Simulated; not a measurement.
# Si3Bi: a trial structure relaxed

Where does Si3Bi go from the start given, Cu3Pd type (P4/mmm, No. 123)?

Computed with an electronic-structure code (DFT PBE, scalar-relativistic, plane waves, PAW, unless a step's input says otherwise).

1 further run of the same task is left out (it didn't finish).

## (1) The starting structure

Symmetry: P4/mmm, No. 123, tetragonal system. Conventional cell: a = 4.177 Å, b = 4.177 Å, c = 4.134 Å, α = 90.00°, β = 90.00°, γ = 90.00°. Si (site symmetry mmm) is surrounded by 8 Si at 2.94 to 2.95 Å and 4 Bi at 2.94 Å. Around Si (site symmetry 4/mmm) lie 8 Si at 2.94 Å and 4 Bi at 2.95 Å. Bi (site symmetry 4/mmm) has 12 Si at 2.94 to 2.95 Å as nearest neighbours.

As a file:

```xyz
4
Lattice="4.1767 0.0000 0.0000 0.0000 4.1767 0.0000 0.0000 0.0000 4.1338" Properties=species:S:1:pos:R:3 pbc="T T T"
Si    0.0000    2.0884    2.0669
Si    2.0884    0.0000    2.0669
Si    2.0884    2.0884    0.0000
Bi    0.0000    0.0000    0.0000
```

This is candidate A: Cu3Pd type (P4/mmm, No. 123).

## (2) Probe: one point at the start (candidate A)

Contents of input.yaml:

```yaml
crystal:
  lattice:
    - [4.1767261562, 0.0, 0.0]
    - [0.0, 4.1767261562, 0.0]
    - [0.0, 0.0, 4.1337952409]
  atoms:
    - { symbol: Si, position: [0.0, 0.5, 0.5] }
    - { symbol: Si, position: [0.5, 0.0, 0.5] }
    - { symbol: Si, position: [0.5, 0.5, 0.0] }
    - { symbol: Bi, position: [0.0, 0.0, 0.0] }
basis:
  ecutwfc: 420
kpoints:
  mp_grid: { grid: [4, 4, 4] }
hamiltonian:
  xc: pbe
scf:
  occupations: { method: gaussian, width: 0.1 }
  lower_state_search: "off"
output:
  forces: true
  stress: true
  eigenvalues: true
```

The run is started by

```sh
> dft run input.yaml --threads 1 --pin off --max-ram 2560MiB --backend cpu --events-out ev --progress --plain --runs-dir out
```

The program printed, shortened:

```text
Warning: RAYON_NUM_THREADS=1 ignored (pool sized by the plan → 1); use --threads N
[...]
Pseudopotentials: kind: paw
Pseudopotential: Si, paw, valence charge 4, recommended cutoff 420 eV (normal), Si.paw
Pseudopotential: Bi, paw, valence charge 15, recommended cutoff 420 eV (normal), Bi.paw
Functional definition: PBE
[...]
Crystal: 4 atoms, lattice volume = 72.114 Å³
Basis set: ecut = 420 eV, 1365 PW (Γ), exchange–correlation on 60×60×60 points (8 copies of the dense FFT grid, shifted against one another)
Bands: 18, of which v1, the nominal top of the filled ones, is band 14 counted from 1 (13 counted from 0)
Symmetry: 16 space group operations
Space group: P4/mmm (ITA 123), of the structure as read, at distance tolerance 4.2e-5 Å
[...]
E sigma→0 (E₀):  -14300.645402 eV
Entropy (-TS):   -0.020821 eV (-5.205 meV/atom)
Fermi energy:    11.933043 eV
[...]
--- Forces (eV/Å), atoms counted from 1 ---
  atom   1  Si     0.00000000     0.00000000     0.00000000
  atom   2  Si    -0.00000000     0.00000000     0.00000000
  atom   3  Si     0.00000000    -0.00000000     0.00000000
  atom   4  Bi     0.00000000    -0.00000000     0.00000000
[...]
--- Stress (GPa, compression-positive) ---
       11.738167       0.000000       0.000000
        0.000000      11.738167       0.000000
        0.000000       0.000000       7.511415
  P = ⅓ Tr σ = 10.3292 GPa (103.292 kbar)
--- Band table (eV; the first three rows and the last of 18) ---
  k-point 0: bands = ["-11.4999", "-11.4988", "-11.4756", "-11.4756", "-11.4745", "-2.8305", "4.8688", "6.5300", "6.5300", "6.6515", "6.8688", "7.0054", "13.4726", "13.4726", "13.5049", "14.2995", "14.2995", "14.3081"]
[...]
```

Wall time 1.4 s (1 thread of Arm Neoverse V2, shared host); peak memory 0.31 GiB.

From the probe: pressure 10.3 GPa, largest force 0.00 eV/Å, gap on this mesh none (metal). Stress or forces are large, so a loose relaxation on a coarse mesh comes first.

[end of part 1 of 3]
